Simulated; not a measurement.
# NClO (nitrosyl chloride): RPA@PBE/STO-3G

Aim: the electronic atomisation energy of NClO (nitrosyl chloride) at RPA@PBE/STO-3G, from 4 runs. 

The calculation is run with an electronic-structure code.

## Step 1: Starting point

The species is NClO (3 atoms), meant as a singlet with charge 0. As SMILES, `O=NCl`. Geometry: relaxed at GFN2-xTB.

Bond lengths: O1–N2 1.163 Å, N2–Cl3 1.793 Å. Angles: O1–N2–Cl3 115.6°.

## Step 2: The energy at RPA@PBE/STO-3G

in.yaml

```yaml
crystal:
  periodic: [false, false, false]
  atoms:
    - {symbol: O, position_ang: [0.995450, -0.326040, 0.512650]}
    - {symbol: N, position_ang: [0.005860, -0.551390, -0.056070]}
    - {symbol: Cl, position_ang: [-1.001310, 0.877440, -0.456580]}
basis:
  gaussian: {orbitals: STO-3G}
hamiltonian: {xc: pbe}
correlation: {method: rpa, frozen_orbitals: {Cl: 5, "N": 1, O: 1}}
accuracy: high
```

On the command line:

```sh
$ dft run in.yaml --threads 1 --pin off --max-ram 2610MiB --events-out events.jsonl --progress --plain --runs-dir runs
```

What it wrote:

```text
Warning: RAYON_NUM_THREADS=1 ignored (pool sized by the plan → 1); use --threads N
Functional definition: PBE
  name "PBE"
  parameter kappa = 0.804
  parameter beta = 0.06672455060314922
  exchange = pbe_x(kappa = kappa, mu = beta*pi^2/3)
  correlation = pbe_c(beta = beta)
328 factors; integrals over basis functions are off by at most 3.2e-8 eV
mean field evaluation 1: about -15862.1873 eV, gradient 1.8e1 eV
mean field evaluation 2: about -15862.1351 eV, gradient 1.9e1 eV
mean field evaluation 4: about -15864.0071 eV, gradient 7.8e0 eV
mean field evaluation 8: about -15864.1805 eV, gradient 1.0e-1 eV
mean field evaluation 16: about -15864.1805 eV, gradient 1.4e-6 eV
mean field -15864.18051532 eV, -582.9978808103 hartree, gradient 4.8e-9 eV, S^2 0.000000; 0 other end points of the search recorded, 0 dependent functions left out
7 core orbitals not correlated: weight in the atoms' cores, before any rotation towards them, 1.000 or more for the frozen orbitals, at most 0.000 for the correlated occupied ones
reference -15838.03154089 eV, -582.0369237244 hartree; 9, 9 occupied and 3, 3 virtual orbitals, 328 factors
Total energy: -15845.17718749 eV, -582.2995213932 hartree
```

It took 1.2 s on 1 thread of Arm Neoverse V1, shared host.

## Step 3: The Cl atom at the same level

molecule.yaml

```yaml
crystal:
  periodic: [false, false, false]
  atoms:
    - {symbol: Cl, position_ang: [0.000000, 0.000000, 0.000000]}
basis:
  gaussian:
    orbitals: STO-3G
total_charge: 0
magnetization:
  spin_polarized: true
  initial_magnetization: 1
hamiltonian:
  xc: {name: PBE}
correlation:
  method: rpa
  frozen_orbitals: {Cl: 5}
accuracy: high
```

Run the same way, it converges to -454.57165 Eh (log not shown).

## Step 4: The N atom, same level

molecule.yaml

```yaml
crystal:
  periodic: [false, false, false]
  atoms:
    - symbol: "N"
      position_ang: [0.000000, 0.000000, 0.000000]
basis:
  gaussian:
    orbitals: STO-3G
magnetization:
  spin_polarized: true
  initial_magnetization: 3
hamiltonian:
  xc: pbe
correlation:
  method: rpa
  frozen_orbitals: {"N": 1}
accuracy: high
```

On the command line:

```sh
$ dft run molecule.yaml --threads 1 --pin off --max-ram 2610MiB --events-out events.jsonl --progress --plain --runs-dir runs
```

What it wrote, cut to the lines that bear on the results:

```text
Warning: RAYON_NUM_THREADS=1 ignored (pool sized by the plan → 1); use --threads N
[... 6 set-up lines as earlier in the session ...]
15 factors; integrals over basis functions are off by at most 1.1e-9 eV
mean field evaluation 1: about -1464.3723 eV, gradient 5.8e-10 eV
mean field evaluation 2: about -1464.3726 eV, gradient 2.1e-9 eV
mean field -1464.37256364 eV, -53.8146991264 hartree, gradient 0.0e0 eV, S^2 3.750000; 0 other end points of the search recorded, 0 dependent functions left out
1 core orbitals not correlated: weight in the atoms' cores, before any rotation towards them, 1.000 or more for the frozen orbitals, at most 0.000 for the correlated occupied ones
reference -1461.76873496 eV, -53.7190101874 hartree; 4, 1 occupied and 0, 3 virtual orbitals, 15 factors
Total energy: -1462.52480619 eV, -53.7467952924 hartree
```

Wall time 0.18 s (1 thread of Arm Neoverse V1, shared host).

## Step 5: The O atom

molecule.yaml

```yaml
crystal:
  periodic: [false, false, false]
  atoms:
    - {symbol: O, position_ang: [0.000000, 0.000000, 0.000000]}
basis:
  gaussian: {orbitals: STO-3G}
magnetization: {spin_polarized: true, initial_magnetization: 2}
hamiltonian: {xc: {name: PBE}}
correlation: {method: rpa, frozen_orbitals: {O: 1}}
accuracy: high
```

On the command line:

```sh
$ dft run molecule.yaml --threads 1 --pin off --max-ram 2610MiB --events-out events.jsonl --progress --plain --runs-dir runs
```

What it wrote, cut to the lines that bear on the results:

```text
Warning: RAYON_NUM_THREADS=1 ignored (pool sized by the plan → 1); use --threads N
[... 6 set-up lines as earlier in the session ...]
15 factors; integrals over basis functions are off by at most 1.1e-9 eV
mean field evaluation 1: about -2012.2475 eV, gradient 3.6e-12 eV
mean field evaluation 2: about -2012.2484 eV, gradient 1.5e-11 eV
mean field evaluation 4: about -2012.2472 eV, gradient 0.0e0 eV
mean field evaluation 8: about -2012.2481 eV, gradient 2.6e-2 eV
mean field evaluation 16: about -2012.2472 eV, gradient 3.0e-11 eV
mean field -2012.24843053 eV, -73.9487658709 hartree, gradient 5.6e-24 eV, S^2 2.000000; 8 other end points of the search recorded, 0 dependent functions left out
1 core orbitals not correlated: weight in the atoms' cores, before any rotation towards them, 1.000 or more for the frozen orbitals, at most 0.000 for the correlated occupied ones
reference -2008.31323932 eV, -73.8041502613 hartree; 4, 2 occupied and 0, 2 virtual orbitals, 15 factors
Total energy: -2009.25012359 eV, -73.8385801232 hartree
```

It took 0.48 s on 1 thread of Arm Neoverse V1, shared host.

## Step 6: Outcome

Level: RPA@PBE/STO-3G, 7 core orbitals frozen.

```
                                  quantity          value
                    molecule: total energy  -582.29952 Eh
molecule: RPA correlation energy (valence)     -262.6 mEh
                     Cl atom: total energy  -454.57165 Eh
 Cl atom: RPA correlation energy (valence)      -29.7 mEh
Cl atom: ⟨S²⟩ of the reference determinant          0.750
                      N atom: total energy   -53.74680 Eh
  N atom: RPA correlation energy (valence)      -27.8 mEh
 N atom: ⟨S²⟩ of the reference determinant          3.750
                      O atom: total energy   -73.83858 Eh
  O atom: RPA correlation energy (valence)      -34.4 mEh
 O atom: ⟨S²⟩ of the reference determinant          2.000
             electronic atomisation energy       3.878 eV
```

**Reading.** Taking the molecule apart into free atoms costs 3.88 eV (89 kcal/mol), before zero-point energy and without spin-orbit coupling. In a minimal basis such a difference can be off by several eV, whatever the method.
